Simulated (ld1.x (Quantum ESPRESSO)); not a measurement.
# Pseudopotential generation for Nd: PAW, LDA (PW92), part 2 of 2

Aim: build the potential from the settings below, then test how well it stands in for the atom: other configurations, scattering, ghost states and the plane-wave cutoff that it needs.

ld1.x (Quantum ESPRESSO) 7.5; LDA (PW92), scalar-relativistic. The steps go on from the part before.

**3. Configuration tests**

Nd.test.in reads:

```
 &input
   title='Nd', zed=60., rel=1, dft='PW', iswitch=2,
   config='[Xe] 4f4 5d1 6s1 6p0'
 /
 &test
   file_pseudo='Nd.UPF', nconf=10,
   configts(1)='4f4 5s2 5p6 5d1 6s1 6p0',
   configts(2)='4f4 5s2 5p6 5d0 6s2 6p0',
   configts(3)='4f4 5s2 5p6 5d0 6s1 6p0',
   configts(4)='4f4 5s2 5p6 5d0 6s0 6p0',
   configts(5)='4f4 5s2 5p6 5d0 6s0 6p2',
   configts(6)='4f4 5s2 5p6 5d0 6s1.5 6p0',
   configts(7)='4f3 5s2 5p6 5d1 6s2 6p0',
   configts(8)='4f4 5s2 5p5 5d0 6s2 6p0',
   configts(9)='4f4 5s2 5p6 5d1 6s1 6p0', lsdts(9)=1,
   configts(10)='4f4 5s2 5p6 5d0 6s2 6p0', lsdts(10)=1
 /
```

Run with:

```console
$ ld1.x < Nd.test.in > Nd.test.out
```

Nd.test.out, the pseudopotential blocks, each with the warnings that came before it:

```text
     ---------------------- Testing the pseudopotential ----------------------

     Nd
     scalar relativistic calculation

     atomic number is 60.00   valence charge is 14.00
     dft =SLA  PW   NOGX NOGC   lsd =0 sic =0 latt =0  beta=0.20 tr2=1.0E-14
     mesh =1257 r(mesh) = 100.04854 xmin = -7.00 dx = 0.01250

     n l     nl             e AE (Ry)        e PS (Ry)    De AE-PS (Ry)
     4 3     4F   1( 4.00)       -0.06315       -0.06342        0.00027
     1 0     5S   1( 2.00)       -2.89552       -2.89574        0.00022
     2 1     5P   1( 6.00)       -1.54688       -1.54708        0.00020
     3 2     5D   1( 1.00)       -0.10369       -0.10381        0.00012
     2 0     6S   1( 1.00)       -0.23862       -0.23871        0.00009
     3 1     6P   1( 0.00)       -0.08070       -0.08078        0.00008

     eps = 5.5E-15  iter = 12

     Etot =  -19234.068266 Ry,   -9617.034133 Ha, -261692.830331 eV
     Etotps =  -523.006420 Ry,    -261.503210 Ha,   -7115.864850 eV

     Ekin =     222.342163 Ry,     111.171082 Ha,    3025.119244 eV
     Encl =    -417.384385 Ry,    -208.692193 Ha,   -5678.803862 eV
     Ehrt =     102.551448 Ry,      51.275724 Ha,    1395.283529 eV
     Ecxc =    -430.515646 Ry,    -215.257823 Ha,   -5857.463760 eV
     (Ecc =     -70.997849 Ry,     -35.498924 Ha,    -965.974945 eV)

     ---------------------- End of pseudopotential test ----------------------

     Warning: n=1, l=0 expected 0 nodes, found 1
     ---------------------- Testing the pseudopotential ----------------------

     Nd
     scalar relativistic calculation

     atomic number is 60.00   valence charge is 14.00
     dft =SLA  PW   NOGX NOGC   lsd =0 sic =0 latt =0  beta=0.20 tr2=1.0E-14
     mesh =1257 r(mesh) = 100.04854 xmin = -7.00 dx = 0.01250

     n l     nl             e AE (Ry)        e PS (Ry)    De AE-PS (Ry)
     4 3     4F   1( 4.00)       -0.14255       -0.13608       -0.00647  !
     1 0     5S   1( 2.00)       -2.98235       -2.98041       -0.00194
     2 1     5P   1( 6.00)       -1.62902       -1.62743       -0.00158
     3 2     5D   1( 0.00)       -0.15111       -0.15026       -0.00085
     2 0     6S   1( 2.00)       -0.26713       -0.26774        0.00061
     3 1     6P   1( 0.00)       -0.09388       -0.09418        0.00030

     eps = 8.3E-15  iter = 15

     Etot =  -19234.194584 Ry,   -9617.097292 Ha, -261694.548981 eV
     Etotps =  -523.133272 Ry,    -261.566636 Ha,   -7117.590761 eV
     dEtot_ae =      -0.126318 Ry
     dEtot_ps =      -0.126852 Ry,   Delta E=       0.000534 Ry

     Ekin =     223.082512 Ry,     111.541256 Ha,    3035.192193 eV
     Encl =    -417.254591 Ry,    -208.627296 Ha,   -5677.037921 eV
     Ehrt =     101.497279 Ry,      50.748639 Ha,    1380.940825 eV
     Ecxc =    -430.458471 Ry,    -215.229235 Ha,   -5856.685858 eV
     (Ecc =     -70.997849 Ry,     -35.498924 Ha,    -965.974945 eV)

     ---------------------- End of pseudopotential test ----------------------

     ---------------------- Testing the pseudopotential ----------------------

     Nd
     scalar relativistic calculation

     atomic number is 60.00   valence charge is 14.00
     dft =SLA  PW   NOGX NOGC   lsd =0 sic =0 latt =0  beta=0.20 tr2=1.0E-14
     mesh =1257 r(mesh) = 100.04854 xmin = -7.00 dx = 0.01250

     n l     nl             e AE (Ry)        e PS (Ry)    De AE-PS (Ry)
     4 3     4F   1( 4.00)       -0.58186       -0.57764       -0.00423
     1 0     5S   1( 2.00)       -3.42683       -3.42647       -0.00036
     2 1     5P   1( 6.00)       -2.07189       -2.07184       -0.00005
     3 2     5D   1( 0.00)       -0.55350       -0.55316       -0.00033
     2 0     6S   1( 1.00)       -0.62104       -0.62147        0.00043
     3 1     6P   1( 0.00)       -0.39523       -0.39565        0.00042

     eps = 5.5E-15  iter = 15

     Etot =  -19233.754247 Ry,   -9616.877123 Ha, -261688.557883 eV
     Etotps =  -522.692166 Ry,    -261.346083 Ha,   -7111.589209 eV
     dEtot_ae =       0.314019 Ry
     dEtot_ps =       0.314254 Ry,   Delta E=      -0.000235 Ry

     Ekin =     222.795181 Ry,     111.397590 Ha,    3031.282857 eV
     Encl =    -410.871256 Ry,    -205.435628 Ha,   -5590.188227 eV
     Ehrt =      95.556201 Ry,      47.778101 Ha,    1300.108352 eV
     Ecxc =    -430.172292 Ry,    -215.086146 Ha,   -5852.792191 eV
     (Ecc =     -70.997849 Ry,     -35.498924 Ha,    -965.974945 eV)

     ---------------------- End of pseudopotential test ----------------------

     BEWARE! Errors in PS-KS equations
     Warning: n=2, l=0 expected 1 nodes, found 4
     Warning: n=2, l=1 expected 0 nodes, found 1
     Warning: n=3, l=1 expected 1 nodes, found 3
     ---------------------- Testing the pseudopotential ----------------------

     Nd
     scalar relativistic calculation

     atomic number is 60.00   valence charge is 14.00
     dft =SLA  PW   NOGX NOGC   lsd =0 sic =0 latt =0  beta=0.20 tr2=1.0E-14
     mesh =1257 r(mesh) = 100.04854 xmin = -7.00 dx = 0.01250

     n l     nl             e AE (Ry)        e PS (Ry)    De AE-PS (Ry)
     4 3     4F   1( 4.00)       -1.09207       -0.21609       -0.87598  !
     1 0     5S   1( 2.00)       -3.94323       -3.63541       -0.30782  !
     2 1     5P   1( 6.00)       -2.58370       -2.55065       -0.03305  !
     3 2     5D   1( 0.00)       -1.00767       -1.00767        0.00000
     2 0     6S   1( 0.00)       -0.98535       -0.98535        0.00000
     3 1     6P   1( 0.00)       -0.69814       -0.69814        0.00000

     eps = 4.1E-15  iter = 58

     Etot =  -19232.946895 Ry,   -9616.473447 Ha, -261677.573301 eV
     Etotps =  -430.805609 Ry,    -215.402804 Ha,   -5861.408910 eV
     dEtot_ae =       1.121371 Ry
     dEtot_ps =      92.200811 Ry,   Delta E=     -91.079440 Ry

     Ekin =     -23.439113 Ry,     -11.719556 Ha,    -318.905375 eV
     Encl =       0.000000 Ry,       0.000000 Ha,       0.000000 eV
     Ehrt =       0.000000 Ry,       0.000000 Ha,       0.000000 eV
     Ecxc =    -407.366496 Ry,    -203.683248 Ha,   -5542.503535 eV
     (Ecc =     -70.997849 Ry,     -35.498924 Ha,    -965.974945 eV)

     ---------------------- End of pseudopotential test ----------------------

     ---------------------- Testing the pseudopotential ----------------------

     Nd
     scalar relativistic calculation

     atomic number is 60.00   valence charge is 14.00
     dft =SLA  PW   NOGX NOGC   lsd =0 sic =0 latt =0  beta=0.20 tr2=1.0E-14
     mesh =1257 r(mesh) = 100.04854 xmin = -7.00 dx = 0.01250

     n l     nl             e AE (Ry)        e PS (Ry)    De AE-PS (Ry)
     4 3     4F   1( 4.00)       -0.31186       -0.30365       -0.00822  !
     1 0     5S   1( 2.00)       -3.15779       -3.15438       -0.00341
     2 1     5P   1( 6.00)       -1.80171       -1.79892       -0.00279
     3 2     5D   1( 0.00)       -0.28275       -0.28066       -0.00210
     2 0     6S   1( 0.00)       -0.36148       -0.36149        0.00000
     3 1     6P   1( 2.00)       -0.16692       -0.16705        0.00013

     eps = 2.9E-15  iter = 18

     Etot =  -19233.827389 Ry,   -9616.913695 Ha, -261689.553042 eV
     Etotps =  -522.765751 Ry,    -261.382876 Ha,   -7112.590386 eV
     dEtot_ae =       0.240876 Ry
     dEtot_ps =       0.240669 Ry,   Delta E=       0.000208 Ry

     Ekin =     222.865514 Ry,     111.432757 Ha,    3032.239790 eV
     Encl =    -414.542836 Ry,    -207.271418 Ha,   -5640.142619 eV
     Ehrt =      99.238886 Ry,      49.619443 Ha,    1350.213833 eV
     Ecxc =    -430.327315 Ry,    -215.163657 Ha,   -5854.901390 eV
     (Ecc =     -70.997849 Ry,     -35.498924 Ha,    -965.974945 eV)

     ---------------------- End of pseudopotential test ----------------------

     ---------------------- Testing the pseudopotential ----------------------

     Nd
     scalar relativistic calculation

     atomic number is 60.00   valence charge is 14.00
     dft =SLA  PW   NOGX NOGC   lsd =0 sic =0 latt =0  beta=0.20 tr2=1.0E-14
     mesh =1257 r(mesh) = 100.04854 xmin = -7.00 dx = 0.01250

     n l     nl             e AE (Ry)        e PS (Ry)    De AE-PS (Ry)
     4 3     4F   1( 4.00)       -0.35182       -0.34632       -0.00550  !
     1 0     5S   1( 2.00)       -3.19414       -3.19297       -0.00117
     2 1     5P   1( 6.00)       -1.84032       -1.83951       -0.00082
     3 2     5D   1( 0.00)       -0.34360       -0.34308       -0.00052
     2 0     6S   1( 1.50)       -0.43871       -0.43935        0.00065
     3 1     6P   1( 0.00)       -0.23866       -0.23916        0.00050

     eps = 9.7E-15  iter = 10

     Etot =  -19234.018734 Ry,   -9617.009367 Ha, -261692.156422 eV
     Etotps =  -522.957029 Ry,    -261.478514 Ha,   -7115.192847 eV
     dEtot_ae =       0.049531 Ry
     dEtot_ps =       0.049391 Ry,   Delta E=       0.000140 Ry

     Ekin =     222.987873 Ry,     111.493936 Ha,    3033.904567 eV
     Encl =    -414.239703 Ry,    -207.119851 Ha,   -5636.018275 eV
     Ehrt =      98.615681 Ry,      49.307840 Ha,    1341.734687 eV
     Ecxc =    -430.320879 Ry,    -215.160440 Ha,   -5854.813826 eV
     (Ecc =     -70.997849 Ry,     -35.498924 Ha,    -965.974945 eV)

     ---------------------- End of pseudopotential test ----------------------
```


The tests as a table, with energies relative to 4f4 5s2 5p6 5d1 6s1 6p0. A star marks tests that logged a warning. The frozen-core shift comes from a second all-electron run, not shown, with the core orbitals held at their reference shape; it is that run's ΔE less the relaxed one.

```csv
valence configuration,charge,ΔE all-electron (eV),error AE − PS (meV),frozen-core shift (meV)
4f4 5s2 5p6 5d0 6s2 6p0 *,0,-1.719,+7.3,+0.2
4f4 5s2 5p6 5d0 6s1 6p0,+1,4.272,-3.2,+3.4
4f4 5s2 5p6 5d0 6s0 6p2,0,3.277,+2.8,+2.7
4f4 5s2 5p6 5d0 6s1.5 6p0,+0.5,0.674,+1.9,+1.7
```

**4. Logarithmic derivatives**

Taken from the files of the generation run. The phase is arctan(r·u′/u) with u = r·R, unwrapped, with energies in Ry. A pole is an energy at which the radial function vanishes at the test radius. The pseudo phase is shifted by a multiple of π to meet the all-electron one at the reference energy. Levels narrower than the energy grid can be missing from the poles. The last column is the largest difference on the grid between −1 and +1 Ry.

| channel | radius (bohr) | reference (Ry) | poles AE | poles PS | window around the reference with phases within 0.05 rad (Ry) | largest difference near zero (rad) |
| --- | --- | --- | --- | --- | --- | --- |
| s | 3.95 | -0.24 | -2.88, 0.78, 4.88 | -2.88, 0.78, 4.85 | -2.9 to 2.4 | 0.001 |
| p | 3.95 | -0.08 | -1.52, 1.53 | -1.52, 1.52 | below 3.0 | 0.001 |
| d | 3.95 | -0.10 | 0.21, 2.97 | 0.23, 3.01 | below 0.8 | 0.097 |
| f | 3.95 | -0.06 | -0.04, 1.97 | -0.04, 2.02 | below 2.7 | 0.012 |

Phases (rad) along the scan:

| E (Ry) | d AE | d PS | s AE | s PS |
| --- | --- | --- | --- | --- |
| -5.00 | 1.457 | 1.457 | 1.451 | 1.451 |
| -4.48 | 1.450 | 1.450 | 1.443 | 1.443 |
| -3.96 | 1.442 | 1.443 | 1.434 | 1.434 |
| -3.44 | 1.433 | 1.433 | 1.421 | 1.421 |
| -2.92 | 1.421 | 1.421 | 1.337 | 1.337 |
| -2.40 | 1.404 | 1.405 | -1.752 | -1.752 |
| -1.88 | 1.381 | 1.383 | -1.785 | -1.785 |
| -1.36 | 1.344 | 1.346 | -1.843 | -1.843 |
| -0.84 | 1.266 | 1.270 | -1.985 | -1.985 |
| -0.32 | 0.854 | 0.862 | -2.846 | -2.847 |
| 0.20 | -1.560 | -1.550 | -4.467 | -4.467 |
| 0.72 | -1.842 | -1.802 | -4.698 | -4.698 |
| 1.24 | -2.589 | -2.251 | -4.804 | -4.803 |
| 1.76 | -4.335 | -4.169 | -4.922 | -4.918 |
| 2.28 | -4.596 | -4.567 | -5.256 | -5.233 |
| 2.80 | -4.691 | -4.682 | -7.121 | -7.070 |
| 3.32 | -4.754 | -4.752 | -7.638 | -7.631 |
| 3.84 | -4.820 | -4.820 | -7.757 | -7.755 |
| 4.36 | -4.941 | -4.931 | -7.815 | -7.815 |
| 4.88 | -5.535 | -5.296 | -7.854 | -7.856 |

**5. Cutoff and ghost test in a Bessel basis**

This step uses the generator's waves and projectors in a separate script. Basis: spherical Bessel functions vanishing at 20 bohr, q² up to the cutoff; potential fixed at the reference.

All-electron valence levels (Ry): 5s -2.8955, 6s -0.2386, 5p -1.5469, 6p -0.0807, 5d -0.1037, 4f -0.0631. The lowest levels of each channel (Ry) by cutoff; the last column sums, over occupied levels, occupation times the distance from the level at 400 Ry. A positive value at high cutoff is not a bound level.

| cutoff (Ry) | s #1 | s #2 | p #1 | p #2 | d #1 | f #1 | Σ f·Δε (mRy) |
| --- | --- | --- | --- | --- | --- | --- | --- |
| 8 | -2.8935 | -0.2230 | -1.5464 | -0.0656 | -0.1037 | 0.0859 | 619.1 |
| 18 | -2.8955 | -0.2388 | -1.5469 | -0.0805 | -0.1038 | 0.0858 | 596.4 |
| 35 | -2.8955 | -0.2388 | -1.5469 | -0.0807 | -0.1038 | 0.0857 | 595.5 |
| 55 | -2.8955 | -0.2388 | -1.5469 | -0.0807 | -0.1038 | -0.0327 | 121.8 |
| 70 | -2.8955 | -0.2388 | -1.5469 | -0.0808 | -0.1038 | -0.0612 | 7.9 |
| 90 | -2.8955 | -0.2388 | -1.5469 | -0.0808 | -0.1038 | -0.0620 | 4.7 |
| 110 | -2.8955 | -0.2388 | -1.5469 | -0.0808 | -0.1038 | -0.0630 | 0.9 |
| 140 | -2.8955 | -0.2388 | -1.5469 | -0.0808 | -0.1038 | -0.0631 | 0.5 |
| 400 | -2.8955 | -0.2388 | -1.5469 | -0.0808 | -0.1038 | -0.0632 | 0.0 |

The sum stays within 10 mRy from 70 Ry and within 1 mRy from 110 Ry. The sum leaves out empty levels, which can need more. Ghost test: no level below the all-electron spectrum of its channel (s, p, d, f tested).

**6. Outcome**

What follows sums up all 2 parts.

```
                                                quantity                                                                                     value
               cutoffs for 10 and 1 mRy, occupied levels                                                                          70 Ry and 110 Ry
                                            bound ghosts                                                                                none found
                            largest test error (AE − PS)  +7.3 meV, for 4f4 5s2 5p6 5d0 6s2 6p0 (one of 2 tests with a warning) (5 tests unsolved)
largest phase difference near zero energy, channels read                                                                                 0.097 rad
         lowest eigenvalue of the overlap (Bessel basis)                                                                                 0.074 (p)
               density cutoff estimated by the generator                                                                                    565 Ry
```

**Reading.** The worst unpolarised test, 4f4 5s2 5p6 5d0 6s2 6p0, is off by 7.3 meV on 1.7 eV; by total energies transferability rates as good where solved. Freezing the core alone would shift it much less, so the error comes from the pseudisation. The test run broke off, so later configurations gave nothing; the verdict rests on few tests. It counts as of middling hardness, with 70 Ry needed at the looser tolerance. The slowest occupied level is 4f: taken alone it needs 100 Ry to come within 1 mRy, against 15 Ry for 6s. The Bessel-basis test finds no level below the valence levels. Of the channels read, d scatters worst near zero energy, by up to 0.10 rad. All of this concerns the isolated atom, not yet a solid.

The run behind this took 5.7 s on one thread of Arm Neoverse V1. The machine was shared with other jobs, which can slow a run.
